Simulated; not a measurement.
# BF3: properties of a relaxed candidate

Computed with an electronic-structure code (DFT PBE, scalar-relativistic, plane waves, PAW, unless a step's input says otherwise).

## 1. The system as given

The structure is tetragonal, space group P4/mmm (No. 123). Conventional cell: a = 4.349 Å, b = 4.349 Å, c = 2.707 Å, α = 90.00°, β = 90.00°, γ = 90.00°. B (site symmetry 4/mmm) is surrounded by 2 F at 1.35 Å. F (site symmetry mmm) is surrounded by 2 F at 2.17 Å. F (site symmetry 4/mmm) is surrounded by 2 B at 1.35 Å.

Coordinates:

```
B F
1.0
     4.34902    0.00000    0.00000
     0.00000    4.34902    0.00000
     0.00000    0.00000    2.70730
B F
1 3
Direct
  0.00000 0.00000 0.50000
  0.50000 0.00000 0.00000
  0.00000 0.50000 0.00000
  0.00000 0.00000 0.00000
```

It is the end of an earlier relaxation with the same method, starting from a generated guess, and another structure or a mixture of phases may lie lower. At a tolerance of 0.05 Å it has space group P4/mmm (No. 123); it has 12.80 Å³/atom, an uncorrected energy of +0.09 eV/atom over the elements.

## 2. Electronic structure at the relaxed geometry

Contents of input.yaml:

```yaml
crystal:
  lattice:
    - [4.3490187201, 0.0, 0.0]
    - [0.0, 4.3490187201, 0.0]
    - [0.0, 0.0, 2.7072956908]
  atoms:
    - { symbol: B, position: [0.0, 0.0, 0.5] }
    - { symbol: F, position: [0.5, 0.0, 0.0] }
    - { symbol: F, position: [0.0, 0.5, 0.0] }
    - { symbol: F, position: [0.0, 0.0, 0.0] }
basis:
  ecutwfc: 420
kpoints:
  mp_grid: { grid: [10, 10, 16] }
  band_path:
    path:
      - [[0.0, 0.0, 0.0], [0.0, 0.5, 0.0], [0.5, 0.5, 0.0], [0.0, 0.0, 0.0], [0.0, 0.0, 0.5], [0.0, 0.5, 0.5], [0.5, 0.5, 0.5], [0.0, 0.0, 0.5]]
      - [[0.0, 0.5, 0.0], [0.0, 0.5, 0.5]]
      - [[0.5, 0.5, 0.0], [0.5, 0.5, 0.5]]
    npoints: 14
hamiltonian:
  xc: pbe
scf:
  occupations: { method: gaussian, width: 0.1 }
  n_extra_bands: 10
output:
  forces: true
  stress: true
  eigenvalues: true
  populations: true
  dos: { projected: true, de: 0.02, nscf_kmesh: { grid: [12, 12, 20] } }
  bader: true
```

Launch:

```console
$ dft run input.yaml --threads 1 --pin off --max-ram 2560MiB --backend cpu --events-out ev --progress --plain --runs-dir out
```

What time and memory should one allow on 1 thread of Intel Xeon at 2.50GHz (Skylake/Cascade Lake), shared host?

About 1.8 min, with a peak of 0.5 GiB.
